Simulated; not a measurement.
# PaGe2 (AlB2 type): response to moved atoms and strain

How does PaGe2 (AlB2 type) push back when it is distorted? Each run changes the relaxed cell in one way. The cell was built by placing the elements on the sites of a structure type; the runs don't test whether it is the stable form.

Computed with an electronic-structure code (DFT PBE, scalar-relativistic, plane waves, PAW, unless a step's input says otherwise).

2 further runs of the same task are left out: 2 that didn't finish.

## (1) The starting structure

Symmetry: P6/mmm, No. 191, hexagonal system. The conventional cell has a = 4.347 Å, b = 4.347 Å, c = 3.845 Å, α = 90.00°, β = 90.00°, γ = 120.00°. Around Pa (site symmetry 6/mmm) lie 12 Ge at 3.16 Å. Around Ge (site symmetry -6m2) lie 3 Ge at 2.51 Å.

As a file:

```xyz
3
Lattice="4.3471 0.0000 0.0000 -2.1736 3.7647 0.0000 0.0000 0.0000 3.8454" Properties=species:S:1:pos:R:3 pbc="T T T"
Pa    0.0000    0.0000    0.0000
Ge    0.0000    2.5098    1.9227
Ge    2.1736    1.2549    1.9227
```

An earlier run at PBE left this cell at 20.977 Å³/atom and 0.00 GPa (10×10×10 mesh).

The changes: atom 3 (Ge) moved 0.2 Å along x; atom 2 (Ge) moved 0.08 Å along z; strain e3 = +0.02, atoms carried along; strain e3 = -0.01, atoms carried along.

## (2) Atom 3 (Ge) moved 0.2 Å along x

File input.yaml:

```yaml
crystal:
  lattice:
    - [4.3471279595, 0.0, 0.0]
    - [-2.1735639797, 3.7647232465, 0.0]
    - [0.0, 0.0, 3.8453810733]
  atoms:
    - { symbol: Pa, position: [0.0, 0.0, 0.0], spin: 0.05 }
    - { symbol: Ge, position: [0.3333333333, 0.6666666667, 0.5] }
    - { symbol: Ge, position: [0.712674054, 0.3333333333, 0.5] }
basis:
  ecutwfc: 420
  ecutrho_ratio: 4
kpoints:
  mp_grid: { grid: [10, 10, 10] }
hamiltonian:
  xc: pbe
scf:
  occupations: { method: gaussian, width: 0.05 }
  lower_state_search: "off"
output:
  forces: true
  stress: true
  eigenvalues: true
  populations: true
  write_density: true
  write_potential: true
  elf: true
  volumetric_format: npy
magnetization:
  spin_polarized: true
checkpoint:
  read: start.run
  write: ck
  compress: false
  write_wavefunctions: false
  write_every: 100000
```

start.run holds the converged state of the cell before the atoms were moved.

Started as:

```console
dft run input.yaml --threads 2 --pin off --max-ram 3072MiB --backend cpu --events-out ev --progress --plain --runs-dir out
```

Output, shortened:

```text
Warning: checkpoint.read: the run can stay near the saved state's solution: 1 site(s) moved relative to the saved geometry (max |Δs| = 4.601e-2 fractional); the SCF starts from the saved state under `checkpoint.density_extrapolation: transplant`, in force with no word given. A run without [...]
Warning: RAYON_NUM_THREADS=2 ignored (pool sized by the plan → 2); use --threads N
Pa: projections on atomic orbitals take those of the free atom [Xe 4f14 5d10] 5f2 6s2 6p6 6d1 7s2, of charge +0.00 (hamiltonian.pseudopotentials.projection_atoms); the dataset's partial waves leave at most 6.5e-5 of an orbital's norm unspanned inside its sphere
band count auto-derived: 30 (N_el = 41.0; filled up to band 21; 25 by the electrons, moments and atoms)
[...]
Pseudopotentials: kind: paw
Pseudopotential: Pa, paw, valence charge 13, recommended cutoff 420 eV (normal), Pa.paw
Pseudopotential: Ge, paw, valence charge 14, recommended cutoff 420 eV (normal), Ge.paw
Functional definition: PBE
[...]
scf.n_extra_bands: the run solves 39 bands and not the automatic 30, as the state that it takes up was solved on those
Crystal: 3 atoms, lattice volume = 62.932 Å³
Basis set: ecut = 420 eV, 1207 PW (Γ), exchange–correlation on 60×60×54 points (8 copies of the dense FFT grid, shifted against one another)
Bands: 39, of which v1, the nominal top of the filled ones, is band 21 counted from 1 (20 counted from 0)
Symmetry: 2 space group operations
Space group: Pm (ITA 6), of the structure as read, at distance tolerance 4.0e-5 Å
Magnetic group: BNS 6.18 (UNI 25), of the structure as read, at distance tolerance 4.0e-5 Å
k-points: 312 of 1000 (time reversal used)
[...]
spin=Collinear: Kerker preconditioning applied to the charge; magnetization (m = ρ↑ − ρ↓) channel mixes plain (no charge-response kernel on spin).
[...]
SCF iter   8: F=-22238.481280 eV  HF=-22238.481280 eV  |F-HF|=3.70e-8  |Δ(HF+E_count)|=   2.05e-7  Δρ=5.05e-6 (↑5.05e-6 ↓5.05e-6)  dr2=7.04e-8  dr2_m=3.41e-15  M=-0.000 μB ∫|m|=0.000 μB  ethr=2.44e-10  ⟨swp⟩=9.0  Hψ=130947  notcnv=0
WARN: the starting moments were not kept: the SCF closed with an absolute magnetisation of 3.9e-7 μB, where they sum to 0.05 μB in size (1 site). That is at most 0.1 of that sum. Measured as dr2_m measures the in/out step, that magnetisation stands 4.6e-14 eV from none, at or under the [...]
SCF converged after 8 iterations
Magnetization: -0.0000 μB (20.5000 up, 20.5000 down)
Absolute magnetization: 0.0000 μB (∫|ρ↑−ρ↓|, with the PAW one-centre terms)
Spin contamination: 0.0000 ħ² per cell (⟨S²⟩ above its minimum at these occupations)
Per-site moments (μB) at R_I (Å): [(-2.8399937443336324e-7, 1.2488935412668811), (-2.7356975994480046e-9, 0.9647340820398341), (-1.6835349369617412e-9, 0.9647340820398341)]
Free energy (F): -22238.481280 eV
[...]
E sigma→0 (E₀):  -22238.478382 eV
Entropy (-TS):   -0.005795 eV (-1.932 meV/atom)
Fermi energy:    14.824752 eV
[...]
--- Forces (eV/Å), atoms counted from 1 ---
  atom   1  Pa     0.39514055    -0.15222790     0.00000000
  atom   2  Ge     1.22462343     0.36910170     0.00000000
  atom   3  Ge    -1.61979212    -0.21687642    -0.00000000
[...]
--- Stress (GPa, compression-positive) ---
        2.519018       2.794846      -0.000000
        2.794845       1.134180      -0.000000
       -0.000000      -0.000000       0.519199
  P = ⅓ Tr σ = 1.3908 GPa (13.908 kbar)
--- Band table (eV; the first three rows and the last of 624) ---
[...]
--- Löwdin populations: 3 sites ---
  site symbol       q [e]    m [muB]
     0     Pa     13.1627    -0.0000
     1     Ge     13.8848    -0.0000
     2     Ge     13.8789    -0.0000
  spilling = 0.001795 (of n_electrons = 41.000000)
```

Run time: 3.4 min. Hardware: 2 threads of Arm Neoverse N1, shared host; peak memory 1.4 GiB.

This gives: volume 20.977 Å³/atom, pressure 1.39 GPa, a metal on this mesh, no moment left.

Forces on the atoms, as numbers:

| atom | x (eV/Å) | y (eV/Å) | z (eV/Å) |
| --- | --- | --- | --- |
| Pa1 | 0.395 | -0.152 | 0.000 |
| Ge2 | 1.225 | 0.369 | 0.000 |
| Ge3 | -1.620 | -0.217 | 0.000 |

Density in a lattice plane of the grid's cell (edges 4.35 and 4.35 Å, at 0.500 of the third edge), which holds Ge.

Ten even steps from ' ' (0.13 e/Å³) to '@' (44.54 e/Å³):
```
                                                
                                                
                                                
                  ....                          
              ..--==::..                        
            ::++%%%%--..                        
          ..--%%@@**::                          
          ..--++==::                            
            ......                              
                                                
                                  ......        
                                ::==++--..      
                              ::**@@%%==..      
                            ..--##%%++::        
                            ..::==--..          
                              ....              
                                                
                                                
                                                
                                                
```
Columns run along the first of these edges and rows up along the second, over one cell in 24 and 20 even steps from the bottom left corner. Atoms in the plane (fractional): Ge at (0.33, 0.67), Ge at (0.71, 0.33).

ELF in the same plane.

Ten even steps from '0' (0.01) to '9' (0.52):
```
445677888888888988765544
556789987777778888765444
678999876555677888765555
789997653223567888666667
899976420001467887767778
999864100002577887788899
998752000003678888889999
998641000136778888887888
998642112467788877777778
998765456777888776544577
998777777788877642112467
999888888888776310001468
999999888788763100002578
999988877787752000014689
988777667887642000146799
876665667887653223568999
665555567887765556789998
544445667887777778899876
444455677888888889988755
334556778899999998876544
```
Columns run along the first of these edges and rows up along the second, over one cell in 24 and 20 even steps from the bottom left corner. Atoms in the plane (fractional): Ge at (0.33, 0.67), Ge at (0.71, 0.33).

Both are smooth fields of the valence electrons: close to the nuclei they are not physical.

The highest ELF values outside the cores: 0.64 beside Ge, off the lines to its neighbours, 1.4 Å from Ge; 0.52 between the atoms, 1.3 Å from Ge; 0.48 on the Ge–Ge line, 1.3 Å from Ge.

ELF in the plane through atom 1 (Pa) and two of its nearest Ge neighbours, 7.2 Å on a side, that atom in the middle and its first bond to the right.

Ten even steps from '0' (0.01) to '9' (0.74):
```
3799899623775434455566787
5982039943653000356556654
6971038943652000356532233
3898789633664323577521124
1378986224566666786422235
2223332223334455654455445
7655443322345432224688765
6555665325899985226865555
4223565248953599436642013
1001465259710179536530002
2002565249953598435541014
4445675225999985235655556
5678864212345432234455677
5566544554433332222333333
4322346876666553225888731
3212368754445653379878983
3222367520014553498301796
4454455410014652499302795
7876655542235762269989973
```
Atoms in the plane (Å from the middle): Ge (3.0, 0.0), Ge (0.6, 3.0), Ge (-0.7, -3.1), Ge (-3.2, -0.1), Pa (2.4, -3.0), Pa (0.0, 0.0), Pa (-2.4, 3.0).

## (3) Atom 2 (Ge) moved 0.08 Å along z

Changes to input.yaml since step 2:

```diff
@@ -7,4 +7,4 @@
     - { symbol: Pa, position: [0.0, 0.0, 0.0], spin: 0.05 }
-    - { symbol: Ge, position: [0.3333333333, 0.6666666667, 0.5] }
-    - { symbol: Ge, position: [0.712674054, 0.3333333333, 0.5] }
+    - { symbol: Ge, position: [0.3333333333, 0.6666666667, 0.52080418] }
+    - { symbol: Ge, position: [0.6666666667, 0.3333333333, 0.5] }
 basis:
@@ -24,6 +24,2 @@
   populations: true
-  write_density: true
-  write_potential: true
-  elf: true
-  volumetric_format: npy
 magnetization:
```

start.run holds the converged state of the cell before the atoms were moved.

Started as:

```console
dft run input.yaml --threads 2 --pin off --max-ram 3072MiB --backend cpu --events-out ev --progress --plain --runs-dir out
```

Output, shortened:

```text
Warning: checkpoint.read: the run can stay near the saved state's solution: 1 site(s) moved relative to the saved geometry (max |Δs| = 2.080e-2 fractional); the SCF starts from the saved state under `checkpoint.density_extrapolation: transplant`, in force with no word given. A run without [...]
Warning: RAYON_NUM_THREADS=2 ignored (pool sized by the plan → 2); use --threads N
Pa: projections on atomic orbitals take those of the free atom [Xe 4f14 5d10] 5f2 6s2 6p6 6d1 7s2, of charge +0.00 (hamiltonian.pseudopotentials.projection_atoms); the dataset's partial waves leave at most 6.5e-5 of an orbital's norm unspanned inside its sphere
band count auto-derived: 30 (N_el = 41.0; filled up to band 21; 25 by the electrons, moments and atoms)
[...]
[... 4 set-up lines as earlier in the session ...]
[...]
scf.n_extra_bands: the run solves 39 bands and not the automatic 30, as the state that it takes up was solved on those
Crystal: 3 atoms, lattice volume = 62.932 Å³
[...]
WARN: the starting moments were not kept: the SCF closed with an absolute magnetisation of 1.8e-7 μB, where they sum to 0.05 μB in size (1 site). That is at most 0.1 of that sum. Measured as dr2_m measures the in/out step, that magnetisation stands 8.0e-15 eV from none, at or under the [...]
SCF converged after 7 iterations
Magnetization: -0.0000 μB (20.5000 up, 20.5000 down)
Absolute magnetization: 0.0000 μB (∫|ρ↑−ρ↓|, with the PAW one-centre terms)
Spin contamination: 0.0000 ħ² per cell (⟨S²⟩ above its minimum at these occupations)
Per-site moments (μB) at R_I (Å): [(-1.2690098492678856e-7, 1.2843717436636024), (2.1835278901127845e-9, 1.035824694331611), (2.416614005922233e-9, 1.035824694331611)]
Free energy (F): -22238.628190 eV
[...]
E sigma→0 (E₀):  -22238.625920 eV
Entropy (-TS):   -0.004540 eV (-1.513 meV/atom)
Fermi energy:    14.825916 eV
[...]
--- Forces (eV/Å), atoms counted from 1 ---
  atom   1  Pa    -0.00000000     0.00000000     0.37897664
  atom   2  Ge    -0.00000000     0.00000000    -0.24840196
  atom   3  Ge     0.00000000     0.00000000    -0.13056445
[...]
--- Stress (GPa, compression-positive) ---
        0.089813       0.000000       0.000000
        0.000000       0.089813      -0.000000
        0.000000      -0.000000       0.022142
  P = ⅓ Tr σ = 0.0673 GPa (0.673 kbar)
--- Band table (eV; the first three rows and the last of 232) ---
[...]
--- Löwdin populations: 3 sites ---
  site symbol       q [e]    m [muB]
     0     Pa     13.1668    -0.0000
     1     Ge     13.8796     0.0000
     2     Ge     13.8810     0.0000
  spilling = 0.001772 (of n_electrons = 41.000000)
```

It took 63 s on 2 threads of Arm Neoverse N1, shared host; peak memory 0.75 GiB.

This gives: volume 20.977 Å³/atom, pressure 0.07 GPa, metallic, no moment left.

Forces on the atoms, as numbers:

| atom | x (eV/Å) | y (eV/Å) | z (eV/Å) |
| --- | --- | --- | --- |
| Pa1 | 0.000 | 0.000 | 0.379 |
| Ge2 | 0.000 | 0.000 | -0.248 |
| Ge3 | 0.000 | 0.000 | -0.131 |

## (4) Strain e3 = +0.02, atoms carried along

File input.yaml:

```yaml
crystal:
  lattice:
    - [4.3471279595, 0.0, 0.0]
    - [-2.1735639797, 3.7647232465, 0.0]
    - [0.0, 0.0, 3.9222886948]
  atoms:
    - { symbol: Pa, position: [0.0, 0.0, 0.0], spin: 0.05 }
    - { symbol: Ge, position: [0.3333333333, 0.6666666667, 0.5] }
    - { symbol: Ge, position: [0.6666666667, 0.3333333333, 0.5] }
basis:
  ecutwfc: 420
  ecutrho_ratio: 4
kpoints:
  mp_grid: { grid: [10, 10, 10] }
hamiltonian:
  xc: pbe
scf:
  occupations: { method: gaussian, width: 0.05 }
output:
  forces: true
  stress: true
  eigenvalues: true
  populations: true
magnetization:
  spin_polarized: true
```

Started as:

```console
dft run input.yaml --threads 2 --pin off --max-ram 3072MiB --backend cpu --events-out ev --progress --plain --runs-dir out
```

Output, shortened:

```text
Warning: where an SCF of this run starts from atoms to list the orders of its open shells, Pa (site 0, from 0) starts with 1.24 μB on its 5f shell, in the place of the 0.05 μB that the deck gives it: an open f shell starts with all that it can hold by Hund's first rule. To start from [...]
Warning: RAYON_NUM_THREADS=2 ignored (pool sized by the plan → 2); use --threads N
Pa: projections on atomic orbitals take those of the free atom [Xe 4f14 5d10] 5f2 6s2 6p6 6d1 7s2, of charge +0.00 (hamiltonian.pseudopotentials.projection_atoms); the dataset's partial waves leave at most 6.5e-5 of an orbital's norm unspanned inside its sphere
band count auto-derived: 30 (N_el = 41.0; filled up to band 21; 25 by the electrons, moments and atoms)
[...]
[... 4 set-up lines as earlier in the session ...]
[...]
Crystal: 3 atoms, lattice volume = 64.191 Å³
Basis set: ecut = 420 eV, 1243 PW (Γ), exchange–correlation on 60×60×54 points (8 copies of the dense FFT grid, shifted against one another)
[...]
WARN: the starting moments were not kept: the SCF closed with an absolute magnetisation of 3.8e-6 μB, where they sum to 0.05 μB in size (1 site). That is at most 0.1 of that sum. Measured as dr2_m measures the in/out step, that magnetisation stands 1.6e-12 eV from none, at or under the [...]
SCF converged after 10 iterations
Magnetization: -0.0000 μB (20.5000 up, 20.5000 down)
Absolute magnetization: 0.0000 μB (∫|ρ↑−ρ↓|, with the PAW one-centre terms)
Spin contamination: 0.0000 ħ² per cell (⟨S²⟩ above its minimum at these occupations)
Per-site moments (μB) at R_I (Å): [(-1.9193173555920218e-6, 1.3138795851339347), (1.3205818418063312e-7, 1.0352988927776838), (1.3205818418063301e-7, 1.0352988927776838)]
Free energy (F): -22238.625981 eV
[...]
E sigma→0 (E₀):  -22238.623908 eV
Entropy (-TS):   -0.004147 eV (-1.382 meV/atom)
Fermi energy:    14.496148 eV
[...]
--- Forces (eV/Å), atoms counted from 1 ---
  atom   1  Pa     0.00000000     0.00000000     0.00000000
  atom   2  Ge    -0.00000000    -0.00000000    -0.00000000
  atom   3  Ge     0.00000000     0.00000000     0.00000000
[...]
--- Stress (GPa, compression-positive) ---
       -1.192936      -0.000000       0.000000
       -0.000000      -1.192936      -0.000000
        0.000000      -0.000000      -3.089007
  P = ⅓ Tr σ = -1.8250 GPa (-18.250 kbar)
--- Band table (eV; the first three rows and the last of 168) ---
[...]
--- Löwdin populations: 3 sites ---
  site symbol       q [e]    m [muB]
     0     Pa     13.1263    -0.0000
     1     Ge     13.9005     0.0000
     2     Ge     13.9005     0.0000
  spilling = 0.001772 (of n_electrons = 41.000000)
```

It took 31 s on 2 threads of Arm Neoverse N1, shared host; peak memory 0.56 GiB.

In short: volume 21.397 Å³/atom, pressure -1.82 GPa, no gap, no moment left.

## (5) Strain e3 = -0.01, atoms carried along

Changes to input.yaml since step 4:

```diff
@@ -4,3 +4,3 @@
     - [-2.1735639797, 3.7647232465, 0.0]
-    - [0.0, 0.0, 3.9222886948]
+    - [0.0, 0.0, 3.8069272626]
   atoms:
```

Started as:

```console
dft run input.yaml --threads 2 --pin off --max-ram 3072MiB --backend cpu --events-out ev --progress --plain --runs-dir out
```

Output, shortened:

```text
Warning: where an SCF of this run starts from atoms to list the orders of its open shells, Pa (site 0, from 0) starts with 1.24 μB on its 5f shell, in the place of the 0.05 μB that the deck gives it: an open f shell starts with all that it can hold by Hund's first rule. To start from [...]
Warning: RAYON_NUM_THREADS=2 ignored (pool sized by the plan → 2); use --threads N
Pa: projections on atomic orbitals take those of the free atom [Xe 4f14 5d10] 5f2 6s2 6p6 6d1 7s2, of charge +0.00 (hamiltonian.pseudopotentials.projection_atoms); the dataset's partial waves leave at most 6.5e-5 of an orbital's norm unspanned inside its sphere
band count auto-derived: 30 (N_el = 41.0; filled up to band 21; 25 by the electrons, moments and atoms)
[...]
[... 4 set-up lines as earlier in the session ...]
[...]
Crystal: 3 atoms, lattice volume = 62.303 Å³
Basis set: ecut = 420 eV, 1207 PW (Γ), exchange–correlation on 60×60×54 points (8 copies of the dense FFT grid, shifted against one another)
[...]
WARN: the starting moments were not kept: the SCF closed with an absolute magnetisation of 4.2e-6 μB, where they sum to 0.05 μB in size (1 site). That is at most 0.1 of that sum. Measured as dr2_m measures the in/out step, that magnetisation stands 4.1e-12 eV from none, at or under the [...]
SCF converged after 12 iterations
Magnetization: 0.0000 μB (20.5000 up, 20.5000 down)
Absolute magnetization: 0.0000 μB (∫|ρ↑−ρ↓|, with the PAW one-centre terms)
Spin contamination: 0.0000 ħ² per cell (⟨S²⟩ above its minimum at these occupations)
Per-site moments (μB) at R_I (Å): [(2.890591852969377e-6, 1.2993650232164078), (-9.5611299884642e-8, 1.0352988927776838), (-9.561129988464192e-8, 1.0352988927776838)]
Free energy (F): -22238.635057 eV
[...]
E sigma→0 (E₀):  -22238.632495 eV
Entropy (-TS):   -0.005124 eV (-1.708 meV/atom)
Fermi energy:    14.997127 eV
[...]
--- Forces (eV/Å), atoms counted from 1 ---
  atom   1  Pa     0.00000000     0.00000000     0.00000000
  atom   2  Ge    -0.00000000     0.00000000    -0.00000000
  atom   3  Ge     0.00000000    -0.00000000     0.00000000
[...]
--- Stress (GPa, compression-positive) ---
        0.692667       0.000000      -0.000000
        0.000000       0.692667      -0.000000
       -0.000000      -0.000000       1.572245
  P = ⅓ Tr σ = 0.9859 GPa (9.859 kbar)
--- Band table (eV; the first three rows and the last of 168) ---
[...]
--- Löwdin populations: 3 sites ---
  site symbol       q [e]    m [muB]
     0     Pa     13.1851     0.0000
     1     Ge     13.8711    -0.0000
     2     Ge     13.8711    -0.0000
  spilling = 0.001773 (of n_electrons = 41.000000)
```

It took 35 s on 2 threads of Arm Neoverse N1, shared host; peak memory 0.55 GiB.

This gives: volume 20.768 Å³/atom, pressure 0.99 GPa, metallic, no moment left.

## (6) Results

| change | change of free energy (meV/atom) | largest force (eV/Å) | largest change of stress (GPa) |
| --- | --- | --- | --- |
| atom 3 (Ge) moved 0.2 Å along x | 52.31 | 1.634 | 2.79 |
| atom 2 (Ge) moved 0.08 Å along z | 3.34 | 0.379 | 0.10 |
| strain e3 = +0.02, atoms carried along | 4.07 | 0.000 | 3.11 |
| strain e3 = -0.01, atoms carried along | 1.05 | 0.000 | 1.55 |

Moving atom 3 by 0.20 Å meets a restoring force of 1.620 eV/Å along the move, a force constant of about 8.1 eV/Å². Moving atom 2 by 0.08 Å meets a restoring force of 0.248 eV/Å along the move, a force constant of about 3.1 eV/Å². The strain e3 = +0.02 changes that stress component by -3.11 GPa (compression positive), a ratio of 155 GPa; that is a secant over a finite strain with the atoms carried along, not the elastic constant. The strain e3 = -0.01 changes that stress component by +1.55 GPa (compression positive), a ratio of 155 GPa; that is a secant over a finite strain with the atoms carried along, not the elastic constant. No change lowers the energy by more than 0.5 meV/atom; other distortions weren't tried. Spin–orbit coupling is left out, though the cell holds Pa; in elements this heavy it can shift levels and gaps by tenths of an eV. A run loses the moments it was seeded with; other starts can end magnetic.
